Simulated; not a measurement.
# YbB2 (AlB2 type): from the first guess to the electronic structure

Aim: bring YbB2 (AlB2 type) to zero pressure, then compute its bands, density of states and charges. The start comes from a prototype table, not from a measured structure.

Method: DFT PBE, scalar-relativistic, plane waves, PAW.

2 further runs of the same task are left out: 1 that didn't finish, 1 set aside as unsound or not needed.

### Step 1. The starting structure

Symmetry: P6/mmm, No. 191, hexagonal system. Conventional cell: a = 3.636 Å, b = 3.636 Å, c = 3.937 Å, α = 90.00°, β = 90.00°, γ = 120.00°. Yb (site symmetry 6/mmm) has 12 B at 2.88 Å as nearest neighbours. B (site symmetry -6m2) has 3 B at 2.10 Å and 6 Yb at 2.88 Å as nearest neighbours.

Structure file:

```
Yb B
1.0
     3.63614    0.00000    0.00000
    -1.81807    3.14899    0.00000
     0.00000    0.00000    3.93707
Yb B
1 2
Direct
  0.00000 0.00000 0.00000
  0.33333 0.66667 0.50000
  0.66667 0.33333 0.50000
```

### Step 2. Relaxing cell and atoms

Contents of input.yaml:

```yaml
crystal:
  lattice:
    - [3.6361356909, 0.0, 0.0]
    - [-1.8180678455, 3.1489858799, 0.0]
    - [0.0, 0.0, 3.9370697829]
  atoms:
    - { symbol: Yb, position: [0.0, 0.0, 0.0] }
    - { symbol: B, position: [0.3333333333, 0.6666666667, 0.5] }
    - { symbol: B, position: [0.6666666667, 0.3333333333, 0.5] }
basis:
  ecutwfc: 420
  ecutrho_ratio: 4
kpoints:
  mp_grid: { grid: [10, 10, 8] }
hamiltonian:
  xc: pbe
scf:
  occupations: { method: gaussian, width: 0.05 }
output:
  forces: true
  stress: true
  eigenvalues: true
relax:
  f_tol: 0.01
  max_steps: 60
  cell: { stress_tol: 0.04 }
```

Command:

```console
$ dft run input.yaml --threads 2 --pin off --max-ram 2662MiB --backend cpu --events-out ev --progress --plain --runs-dir out
```

The log of the run:

```text
Warning: RAYON_NUM_THREADS=2 ignored (pool sized by the plan → 2); use --threads N
Engine: dft, aarch64-unknown-linux-gnu
Pseudopotentials: kind: paw
Pseudopotential: Yb, paw, valence charge 24, recommended cutoff 420 eV (normal), Yb.paw
Pseudopotential: B, paw, valence charge 3, recommended cutoff 420 eV (normal), B.paw
Functional definition: PBE
  parameter kappa = 0.804
  parameter beta = 0.06672455060314922
  exchange = pbe_x(kappa = kappa, mu = beta*pi^2/3)
  correlation = pbe_c(beta = beta)
Crystal: 3 atoms, lattice volume = 45.080 Å³
Basis set: ecut = 420 eV, 877 PW (Γ), exchange–correlation on 50×50×54 points (8 copies of the dense FFT grid, shifted against one another)
Bands: 19, of which v1, the nominal top of the filled ones, is band 15 counted from 1 (14 counted from 0)
Symmetry: 24 space group operations
Space group: P6/mmm (ITA 191), of the structure as read, at distance tolerance 3.6e-5 Å
k-points: 70 of 800
Non-local potential: Yb, projectors of the file, l = 0: 3, l = 1: 2, l = 2: 2, l = 3: 3
Non-local potential: B, projectors of the file, l = 0: 2, l = 1: 2, l = 2: 1
PAW form: soft (Blöchl's): semilocal exchange-correlation on the pseudo side does not see the compensation charge
PAW one-centre angular grid: Yb, 590 points (default); XC on 64 Gauss nodes
PAW one-centre angular grid: B, 110 points (default); XC on 64 Gauss nodes
Initial density: superposition of atomic densities (neutral atoms: chi_scale 0, normalization atom), corrected by the library's trained network
Initial wavefunctions: pseudopotential atomic-orbital guess
Functional: x = pbe(κ = 0.804, μ = 0.2195149727645171), c = pbe(β = 0.06672455060314922)
SCF iter   1: F=—  HF=-14106.906644 eV  |F-HF|=—  |Δ(HF+E_count)|=         —  Δρ=1.82e-2  dr2=1.30e-1  ethr=1.77e-3  ⟨swp⟩=5.3  Hψ=6209  notcnv=0
preconditioner: auto → none  [metal: Δε(μ)=0.030 eV  Ē_g=10.099 eV  σ=0.050 eV  W_gap=0.32  n_scr=8 (ndim 8)  ℏωp=29.3 eV  f_vac=0.000  D(μ)=1.68/eV (n_scr^D=20)  sad-step TF]
SCF iter   2: F=—  HF=-14106.896622 eV  |F-HF|=—  |Δ(HF+E_count)|=   1.00e-2  Δρ=8.45e-3  dr2=2.99e-2  ethr=4.34e-4  ⟨swp⟩=1.9  Hψ=2425  notcnv=0
SCF iter   3: F=—  HF=-14106.894048 eV  |F-HF|=—  |Δ(HF+E_count)|=   2.57e-3  Δρ=6.58e-4  dr2=1.64e-4  ethr=9.98e-5  ⟨swp⟩=1.6  Hψ=1642  notcnv=0  defer=1
SCF iter   4: F=—  HF=-14106.893959 eV  |F-HF|=—  |Δ(HF+E_count)|=   8.92e-5  Δρ=6.22e-4  dr2=1.38e-4  ethr=5.48e-7  ⟨swp⟩=2.6  Hψ=2763  notcnv=0  defer=1
SCF iter   5: F=—  HF=-14106.893951 eV  |F-HF|=—  |Δ(HF+E_count)|=   7.74e-6  Δρ=1.51e-4  dr2=9.48e-6  ethr=4.61e-7  ⟨swp⟩=2.0  Hψ=1769  notcnv=0  defer=1
SCF iter   6: F=—  HF=-14106.893944 eV  |F-HF|=—  |Δ(HF+E_count)|=   7.07e-6  Δρ=1.03e-4  dr2=3.84e-6  ethr=3.16e-8  ⟨swp⟩=1.2  Hψ=1363  notcnv=0  defer=1
SCF iter   7: F=—  HF=-14106.893943 eV  |F-HF|=—  |Δ(HF+E_count)|=   2.81e-7  Δρ=6.89e-5  dr2=1.81e-6  ethr=1.28e-8  ⟨swp⟩=1.2  Hψ=1351  notcnv=0  defer=1
SCF iter   8: F=-14106.893943 eV  HF=-14106.893943 eV  |F-HF|=2.82e-8  |Δ(HF+E_count)|=   2.07e-7  Δρ=4.92e-6  dr2=1.32e-8  ethr=3.33e-10  ⟨swp⟩=5.2  Hψ=6773  notcnv=0
SCF 1 converged in 8 iterations: F = -14106.893943 eV  dr2 = 1.32e-8
relax step   1: F+E_penalty+E_count = -14106.89394322 eV  Δ(F+E_penalty+E_count) = +0.000e0 eV  max|allowed force component| = 3.947e-16 eV/Å  Δτ_max = 0.0000 Å  P = -23.294 GPa  Ω = 45.080 Å³  (8 SCF iters, dr2 threshold 1.00e-7 eV, accepted)
Crystal: 3 atoms, lattice volume = 39.975 Å³
Basis set: ecut = 420 eV, 787 PW (Γ), exchange–correlation on 50×50×54 points (8 copies of the dense FFT grid, shifted against one another)
Initial density: handed on by an earlier stage of this run
Initial wavefunctions: those handed on with the density
SCF iter   1: F=—  HF=-14107.874610 eV  |F-HF|=—  |Δ(HF+E_count)|=         —  Δρ=9.65e-2  dr2=3.49e0  ethr=3.10e-3  ⟨swp⟩=6.9  Hψ=8335  notcnv=0
preconditioner: auto → none  [metal: Δε(μ)=0.007 eV  Ē_g=10.169 eV  σ=0.050 eV  W_gap=0.07  n_scr=8 (ndim 8)  ℏωp=31.1 eV  f_vac=0.000  D(μ)=10.95/eV (n_scr^D=224)]
SCF iter   2: F=—  HF=-14107.701010 eV  |F-HF|=—  |Δ(HF+E_count)|=   1.74e-1  Δρ=4.39e-2  dr2=8.14e-1  ethr=3.10e-3  ⟨swp⟩=2.3  Hψ=2538  notcnv=0
SCF iter   3: F=—  HF=-14107.649441 eV  |F-HF|=—  |Δ(HF+E_count)|=   5.16e-2  Δρ=2.64e-2  dr2=2.34e-1  ethr=2.71e-3  ⟨swp⟩=2.5  Hψ=2078  notcnv=0
SCF iter   4: F=—  HF=-14107.627909 eV  |F-HF|=—  |Δ(HF+E_count)|=   2.15e-2  Δρ=4.77e-3  dr2=6.20e-3  ethr=7.80e-4  ⟨swp⟩=2.3  Hψ=2588  notcnv=0  defer=5
SCF iter   5: F=—  HF=-14107.627396 eV  |F-HF|=—  |Δ(HF+E_count)|=   5.13e-4  Δρ=7.11e-4  dr2=8.57e-5  ethr=2.07e-5  ⟨swp⟩=2.3  Hψ=2438  notcnv=0  defer=5
SCF iter   6: F=—  HF=-14107.627443 eV  |F-HF|=—  |Δ(HF+E_count)|=   4.73e-5  Δρ=7.35e-4  dr2=1.44e-4  ethr=2.86e-7  ⟨swp⟩=2.8  Hψ=2849  notcnv=0  defer=5
SCF iter   7: F=—  HF=-14107.627404 eV  |F-HF|=—  |Δ(HF+E_count)|=   3.91e-5  Δρ=1.36e-4  dr2=5.12e-6  ethr=2.86e-7  ⟨swp⟩=2.5  Hψ=2317  notcnv=0  defer=5
SCF iter   8: F=—  HF=-14107.627404 eV  |F-HF|=—  |Δ(HF+E_count)|=   1.59e-7  Δρ=4.67e-5  dr2=5.49e-7  ethr=1.71e-8  ⟨swp⟩=2.2  Hψ=2178  notcnv=0  defer=5
SCF iter   9: F=-14107.627404 eV  HF=-14107.627404 eV  |F-HF|=3.45e-9  |Δ(HF+E_count)|=   4.93e-8  Δρ=5.75e-6  dr2=9.02e-9  ethr=1.00e-9  ⟨swp⟩=7.9  Hψ=7966  notcnv=0
SCF 2 converged in 9 iterations: F = -14107.627404 eV  dr2 = 9.02e-9
relax step   2: F+E_penalty+E_count = -14107.62740386 eV  Δ(F+E_penalty+E_count) = -7.335e-1 eV  max|allowed force component| = 3.701e-16 eV/Å  Δτ_max = 0.0000 Å  P = -16.105 GPa  Ω = 39.975 Å³  energy of the carried Pulay correction = +3.627e-3 eV  (9 SCF iters, dr2 threshold 3.00e-7 eV, accepted)
Crystal: 3 atoms, lattice volume = 35.662 Å³
Basis set: ecut = 420 eV, 709 PW (Γ), exchange–correlation on 50×50×54 points (8 copies of the dense FFT grid, shifted against one another)
SCF iter   1: F=—  HF=-14108.262998 eV  |F-HF|=—  |Δ(HF+E_count)|=         —  Δρ=1.05e-1  dr2=3.69e0  ethr=3.10e-3  ⟨swp⟩=6.6  Hψ=7854  notcnv=0
preconditioner: auto → none  [metal: Δε(μ)=0.006 eV  Ē_g=10.558 eV  σ=0.050 eV  W_gap=0.07  n_scr=8 (ndim 8)  ℏωp=32.9 eV  f_vac=0.000  D(μ)=9.77/eV (n_scr^D=224)]
SCF iter   2: F=—  HF=-14108.059191 eV  |F-HF|=—  |Δ(HF+E_count)|=   2.04e-1  Δρ=4.40e-2  dr2=7.56e-1  ethr=3.10e-3  ⟨swp⟩=2.0  Hψ=2114  notcnv=0
SCF iter   3: F=—  HF=-14108.008722 eV  |F-HF|=—  |Δ(HF+E_count)|=   5.05e-2  Δρ=2.78e-2  dr2=2.18e-1  ethr=2.52e-3  ⟨swp⟩=2.5  Hψ=1864  notcnv=0  defer=1
SCF iter   4: F=—  HF=-14107.985471 eV  |F-HF|=—  |Δ(HF+E_count)|=   2.33e-2  Δρ=1.62e-3  dr2=9.21e-4  ethr=7.27e-4  ⟨swp⟩=2.1  Hψ=2472  notcnv=0  defer=5
SCF iter   5: F=—  HF=-14107.984816 eV  |F-HF|=—  |Δ(HF+E_count)|=   6.54e-4  Δρ=8.02e-4  dr2=1.78e-4  ethr=3.07e-6  ⟨swp⟩=2.1  Hψ=2371  notcnv=0  defer=5
SCF iter   6: F=—  HF=-14107.984808 eV  |F-HF|=—  |Δ(HF+E_count)|=   8.09e-6  Δρ=1.58e-4  dr2=3.16e-6  ethr=5.92e-7  ⟨swp⟩=2.6  Hψ=2091  notcnv=0  defer=5
SCF iter   7: F=—  HF=-14107.984812 eV  |F-HF|=—  |Δ(HF+E_count)|=   3.41e-6  Δρ=4.08e-5  dr2=1.69e-7  ethr=1.00e-9  ⟨swp⟩=8.9  Hψ=8789  notcnv=0
SCF iter   8: F=—  HF=-14107.984811 eV  |F-HF|=—  |Δ(HF+E_count)|=   3.24e-7  Δρ=1.20e-5  dr2=2.56e-8  ethr=5.63e-10  ⟨swp⟩=6.0  Hψ=6652  notcnv=0
SCF iter   9: F=-14107.984811 eV  HF=-14107.984811 eV  |F-HF|=5.87e-8  |Δ(HF+E_count)|=   6.82e-8  Δρ=4.69e-6  dr2=5.63e-9  ethr=8.52e-11  ⟨swp⟩=6.3  Hψ=6716  notcnv=0
SCF 3 converged in 9 iterations: F = -14107.984811 eV  dr2 = 5.63e-9
relax step   3: F+E_penalty+E_count = -14107.98481125 eV  Δ(F+E_penalty+E_count) = -3.574e-1 eV  max|allowed force component| = 1.542e-16 eV/Å  Δτ_max = 0.0000 Å  P = -3.713 GPa  Ω = 35.662 Å³  energy of the carried Pulay correction = +7.045e-3 eV  (9 SCF iters, dr2 threshold 3.00e-7 eV, accepted)
[... 11 lines left out ...]
relax step   4: F+E_penalty+E_count = -14108.00112930 eV  Δ(F+E_penalty+E_count) = -1.632e-2 eV  max|allowed force component| = 4.071e-16 eV/Å  Δτ_max = 0.0000 Å  P = -2.032 GPa  Ω = 35.287 Å³  energy of the carried Pulay correction = +7.350e-3 eV  (6 SCF iters, dr2 threshold 3.00e-7 eV, accepted)
[... 11 lines left out ...]
relax step   5: F+E_penalty+E_count = -14108.00432209 eV  Δ(F+E_penalty+E_count) = -3.193e-3 eV  max|allowed force component| = 6.168e-17 eV/Å  Δτ_max = 0.0000 Å  P = +0.924 GPa  Ω = 34.550 Å³  energy of the carried Pulay correction = +7.983e-3 eV  (7 SCF iters, dr2 threshold 3.00e-7 eV, accepted)
[... 10 lines left out ...]
relax step   6: F+E_penalty+E_count = -14108.00486635 eV  Δ(F+E_penalty+E_count) = -5.443e-4 eV  max|allowed force component| = 3.701e-17 eV/Å  Δτ_max = 0.0000 Å  P = -0.009 GPa  Ω = 34.778 Å³  energy of the carried Pulay correction = +7.785e-3 eV  (6 SCF iters, dr2 threshold 3.00e-7 eV, accepted)
[... 12 lines left out ...]
relax step   7: F+E_penalty+E_count = -14108.00175043 eV  Δ(F+E_penalty+E_count) = +3.116e-3 eV  max|allowed force component| = 3.701e-17 eV/Å  Δτ_max = 0.0000 Å  P = -0.126 GPa  Ω = 34.778 Å³  stress off target by 1.28e-1 GPa  SCF on the basis re-selected at this cell (its energy is not comparable with the rows above)  (7 SCF iters)
[... 11 lines left out ...]
relax step   8: F+E_penalty+E_count = -14108.00178886 eV  Δ(F+E_penalty+E_count) = -3.842e-5 eV  max|allowed force component| = 1.974e-16 eV/Å  Δτ_max = 0.0000 Å  P = +0.001 GPa  Ω = 34.748 Å³  energy of the carried Pulay correction = +2.661e-5 eV  (6 SCF iters, dr2 threshold 4.10e-8 eV, accepted)
iter 1 solved again at ethr=1.76e-8 eV; its pass at ethr=3.10e-3 eV (dr2=5.28e-6 eV) is discarded
SCF iter   1: F=—  HF=-14108.001766 eV  |F-HF|=—  |Δ(HF+E_count)|=         —  Δρ=3.83e-6  dr2=2.81e-9  ethr=1.76e-8  ⟨swp⟩=5.6  Hψ=12735  notcnv=0
preconditioner: auto → none  [metal: Δε(μ)=0.009 eV  Ē_g=10.929 eV  σ=0.050 eV  W_gap=0.10  n_scr=8 (ndim 8)  ℏωp=33.3 eV  f_vac=0.000  D(μ)=4.62/eV (n_scr^D=72)]
SCF iter   2: F=—  HF=-14108.001771 eV  |F-HF|=—  |Δ(HF+E_count)|=   5.73e-6  Δρ=1.06e-6  dr2=3.03e-10  ethr=9.36e-12  ⟨swp⟩=3.4  Hψ=3365  notcnv=0
SCF iter   3: F=—  HF=-14108.001771 eV  |F-HF|=—  |Δ(HF+E_count)|=  1.00e-10  Δρ=6.78e-7  dr2=9.80e-11  ethr=1.01e-12  ⟨swp⟩=2.0  Hψ=2178  notcnv=0
iter 4 did not close the SCF: its close was put off for the readings that it lacked (scf_convergence_deferred on its scf_iter line)
SCF iter   4: F=-14108.001771 eV  HF=-14108.001771 eV  |F-HF|=1.82e-12  |Δ(HF+E_count)|=  4.18e-11  Δρ=1.41e-7  dr2=3.48e-12  ethr=1.00e-12  ⟨swp⟩=1.0  Hψ=1333  notcnv=0
iter 5 did not close the SCF: its close was put off for the readings that it lacked (scf_convergence_deferred on its scf_iter line)
SCF iter   5: F=-14108.001771 eV  HF=-14108.001771 eV  |F-HF|=1.82e-12  |Δ(HF+E_count)|=  7.28e-12  Δρ=3.46e-8  dr2=1.28e-13  ethr=1.00e-12  ⟨swp⟩=1.0  Hψ=1371  notcnv=0
iter 6 did not close the SCF: its close was put off for the readings that it lacked (scf_convergence_deferred on its scf_iter line)
SCF iter   6: F=-14108.001771 eV  HF=-14108.001771 eV  |F-HF|=9.09e-12  |Δ(HF+E_count)|=  5.46e-12  Δρ=1.73e-8  dr2=2.78e-14  ethr=1.00e-12  ⟨swp⟩=1.0  Hψ=1332  notcnv=0
iter 7 did not close the SCF: its close was put off for the readings that it lacked (scf_convergence_deferred on its scf_iter line)
SCF iter   7: F=-14108.001771 eV  HF=-14108.001771 eV  |F-HF|=0.00e0  |Δ(HF+E_count)|=  7.28e-12  Δρ=4.04e-9  dr2=1.49e-15  ethr=1.00e-12  ⟨swp⟩=1.0  Hψ=1331  notcnv=0
SCF iter   8: F=-14108.001771 eV  HF=-14108.001771 eV  |F-HF|=1.82e-12  |Δ(HF+E_count)|=  1.82e-12  Δρ=4.36e-9  dr2=2.13e-15  ethr=1.00e-12  ⟨swp⟩=5.0  Hψ=6196  notcnv=0
SCF 9 converged in 8 iterations: F = -14108.001771 eV  dr2 = 2.13e-15
relax step   9: F+E_penalty+E_count = -14108.00177130 eV  Δ(F+E_penalty+E_count) = +1.755e-5 eV  max|allowed force component| = 2.529e-16 eV/Å  Δτ_max = 0.0000 Å  P = +0.001 GPa  Ω = 34.748 Å³  stress off target by 4.35e-3 GPa  SCF on the basis re-selected at this cell (its energy is not comparable with the rows above)  (8 SCF iters)
basis re-selected at this cell: Δ(F+E_penalty+E_count) = +1.755e-5 eV, ΔP = -0.001 GPa vs the last step (what re-selecting the basis moved, of the pressure what is left beyond the Pulay correction that the steps carried, after the strain that the cell walked since its last selection, with what the two solves' SCF thresholds leave and, on support functions, any second-order correction that the steps lacked; it is no measure of the basis error at this ecutwfc). This SCF's stress stands 4.35e-3 GPa from its target on what of the cell is left free (relax.cell.stress_tol is 4.00e-2 GPa) and its largest allowed force component is 2.53e-16 eV/Å (relax.f_tol is 1.00e-2 eV/Å): within both
SCF converged after 8 iterations
Free energy (F): -14108.001771 eV
Harris-Foulkes:  -14108.001771 eV  (|F-HF|=1.82e-12)
Internal energy: -14107.995999 eV  (E = F + TS)
E sigma→0 (E₀):  -14107.998885 eV
Entropy (-TS):   -0.005772 eV (-1.924 meV/atom)
Fermi energy:    14.731485 eV
--- Per-component energies (eV) ---
  E_band       = 161.232576
  E_kinetic    = 464.807342
  E_local      = -5710.821906  (includes V_loc(G=0)·N_el)
  E_nonlocal   = 545.643606
  E_hartree    = 2508.413012
  E_xc         = -234.232539
  E_vxc        = -288.532759  (∫ρ·V_xc dr)
  E_paw        = -7496.850293  (= ΣΔE_a)
  E_vpaw       = 133.310271  (= ΣTr[D̂ρ^β])
  E_aug_tail   = -0.000003  (compensation charges beyond the density's cutoff)
  E_ewald      = -4184.955218
  E_smearing   = -0.005772  (= −TS)
  E_closure    = -0.000000  (closes the sum)
  Σ components = -14108.001771   (vs F -14108.001771, Δ=0.00e0)
--- Forces (eV/Å), atoms counted from 1 ---
  atom   1  Yb     0.00000000    -0.00000000     0.00000000
  atom   2  B     -0.00000000     0.00000000    -0.00000000
  atom   3  B      0.00000000    -0.00000000     0.00000000
  max |Σ_I F_I| component: 1.11e-16 eV/Å
--- Stress (GPa, compression-positive) ---
        0.002985       0.000000      -0.000000
        0.000000       0.002985       0.000000
       -0.000000       0.000000      -0.004352
  P = ⅓ Tr σ = 0.0005 GPa (0.005 kbar)
--- Band table (eV; the first three rows and the last of 70) ---
  k-point 0: bands = ["-36.1528", "-8.3662", "-7.9997", "-7.9997", "3.6622", "13.0948", "14.0453", "14.2893", "14.2893", "14.3006", "14.3678", "14.3678", "14.4006", "14.4043", "14.4043", "14.7816", "21.1701", "21.1701", "21.2186"]
  k-point 1: bands = ["-36.1522", "-8.4037", "-7.9977", "-7.9977", "3.8632", "12.1883", "14.0453", "14.1349", "14.1349", "14.3266", "14.3773", "14.3773", "14.4006", "14.6635", "14.6635", "15.6335", "20.3772", "20.3772", "20.8190"]
  k-point 2: bands = ["-36.1508", "-8.4921", "-7.9930", "-7.9930", "4.4082", "10.8270", "14.0147", "14.0147", "14.0454", "14.3252", "14.4007", "14.4022", "14.4022", "15.0744", "15.0744", "16.9468", "19.2974", "19.2974", "20.0097"]
  k-point 69: bands = ["-36.0724", "-8.7415", "-8.5574", "-8.3225", "7.4683", "8.4326", "11.3797", "13.9261", "14.1423", "14.2005", "14.3563", "14.3620", "14.3695", "14.3719", "14.4108", "14.4551", "21.2871", "22.9180", "23.4180"]
--- Relaxed structure (7 steps of the walk, 7 accepted, 2 SCFs on fresh bases) ---
  F+E_penalty+E_count = -14108.00177130 eV   max|allowed force component| = 2.529e-16 eV/Å   (the final SCF, on the basis selected at the relaxed cell)
  cell:  # Å, volume = 34.7476 Å³
    - [3.229428699581637, 2.5638574229891324e-11, 1.3035823771089064e-33]
    - [-1.614714349813022, 2.7967672935354226, -2.257778095073264e-34]
    - [1.4114695442436784e-33, 5.3263001669572765e-34, 3.8471818909992272]
  atoms:
    - { symbol: Yb, position: [1.2680746328449616e-34, 1.3591182952402804e-34, 4.118046071574423e-84] }
    - { symbol: B, position: [0.3333333333333334, 0.6666666666666667, 0.5] }
    - { symbol: B, position: [0.6666666666666667, 0.33333333333333337, 0.5] }
```

It took 20 s on 2 threads of Arm Neoverse V1, shared host; peak memory 0.38 GiB.

The steps of the relaxation:

```tsv
step	energy from step 1 (meV/atom)	largest force component (eV/Å)	pressure (GPa)	volume (Å³/atom)
1	0.0	0.000	-23.29	15.027
2	-244.5	0.000	-16.10	13.325
3	-363.6	0.000	-3.71	11.887
4	-369.1	0.000	-2.03	11.762
5	-370.1	0.000	0.92	11.517
6	-370.3	0.000	-0.01	11.593
7	-369.3	0.000	-0.13	11.593
8	-369.3	0.000	0.00	11.583
9	-369.3	0.000	0.00	11.583
```

Step 1 is the start. Step 7 repeats a cell on a basis chosen anew, so the energy can jump there without a move. Step 9 repeats the geometry before it on a plane-wave basis chosen anew for the final cell, which leaves the energy as it was.

Read off: volume 11.583 Å³/atom, pressure 0.00 GPa, no gap.

### Step 3. Full relaxation once more, on the mesh of the new cell

Changes to input.yaml since step 2:

```diff
@@ -2,5 +2,5 @@
   lattice:
-    - [3.6361356909, 0.0, 0.0]
-    - [-1.8180678455, 3.1489858799, 0.0]
-    - [0.0, 0.0, 3.9370697829]
+    - [3.2294286996, 0.0, 0.0]
+    - [-1.6147143498, 2.7967672935, 0.0]
+    - [0.0, 0.0, 3.847181891]
   atoms:
@@ -13,3 +13,3 @@
 kpoints:
-  mp_grid: { grid: [10, 10, 8] }
+  mp_grid: { grid: [12, 12, 10] }
 hamiltonian:
@@ -24,3 +24,3 @@
   f_tol: 0.01
-  max_steps: 60
+  max_steps: 30
   cell: { stress_tol: 0.04 }
```

Command:

```console
$ dft run input.yaml --threads 2 --pin off --max-ram 2662MiB --backend cpu --events-out ev --progress --plain --runs-dir out
```

The log of the run, cut to the lines that bear on the results:

```text
Warning: RAYON_NUM_THREADS=2 ignored (pool sized by the plan → 2); use --threads N
[...]
[... 4 set-up lines as earlier in the session ...]
[...]
Crystal: 3 atoms, lattice volume = 34.748 Å³
Basis set: ecut = 420 eV, 709 PW (Γ), exchange–correlation on 48×48×54 points (8 copies of the dense FFT grid, shifted against one another)
Bands: 19, of which v1, the nominal top of the filled ones, is band 15 counted from 1 (14 counted from 0)
[... 1 set-up line as earlier in the session ...]
Space group: P6/mmm (ITA 191), of the structure as read, at distance tolerance 3.3e-5 Å
k-points: 114 of 1440
[...]
SCF iter   1: F=—  HF=-14108.015682 eV  |F-HF|=—  |Δ(HF+E_count)|=         —  Δρ=1.49e-2  dr2=6.14e-2  ethr=1.77e-3  ⟨swp⟩=5.7  Hψ=11031  notcnv=0
[...]
        0.000369       0.000000       0.000000
        0.000000       0.000369       0.000000
        0.000000       0.000000       0.000991
  P = ⅓ Tr σ = 0.0006 GPa (0.006 kbar)
--- Band table (eV; the first three rows and the last of 114) ---
  k-point 0: bands = ["-36.1424", "-8.3605", "-7.9868", "-7.9868", "3.6572", "13.0982", "14.0579", "14.2945", "14.2945", "14.3121", "14.3744", "14.3744", "14.3986", "14.3986", "14.4135", "14.7895", "21.1815", "21.1815", "21.2185"]
[...]
--- Relaxed structure (3 steps of the walk, 3 accepted, 1 SCFs on fresh bases) ---
  F+E_penalty+E_count = -14108.00677784 eV   max|allowed force component| = 7.401e-17 eV/Å   (the final SCF, on the basis selected at the relaxed cell)
  cell:  # Å, volume = 34.7396 Å³
    - [3.229425460482976, 0.0, 0.0]
    - [-1.614712730241488, 2.796764488406516, 0.0]
    - [0.0, 0.0, 3.846309827955985]
  atoms:
    - { symbol: Yb, position: [-1.109697852344471e-37, 1.4346399359309959e-36, 0.0] }
    - { symbol: B, position: [0.33333333333333337, 0.6666666666666667, 0.5] }
    - { symbol: B, position: [0.6666666666666667, 0.33333333333333337, 0.5] }
```

Wall time 11 s (2 threads of Arm Neoverse V1, shared host); peak memory 0.37 GiB.

Relaxation path:

```tsv
step	energy from step 1 (meV/atom)	largest force component (eV/Å)	pressure (GPa)	volume (Å³/atom)
1	0.0	0.000	-0.03	11.583
2	0.0	0.000	0.03	11.577
3	0.0	0.000	0.00	11.580
4	0.0	0.000	0.00	11.580
```

Step 1 is the start. Step 4 repeats the geometry before it on a plane-wave basis chosen anew for the final cell, which leaves the energy as it was.

Result: volume 11.580 Å³/atom, pressure 0.00 GPa, no gap.

### Step 4. The cell, before and after

How the cell compares, before and after:

| cell as typed | before | after | change |
| --- | --- | --- | --- |
| a (Å) | 3.636 | 3.229 | -11.2 % |
| b (Å) | 3.636 | 3.229 | -11.2 % |
| c (Å) | 3.937 | 3.846 | -2.3 % |
| volume (Å³/atom) | 15.027 | 11.580 | -22.9 % |
| shortest distance (Å) | 2.099 | 1.865 | -11.2 % |
| space group | P6/mmm | P6/mmm | same |

(Continued in part 2 of 2.)
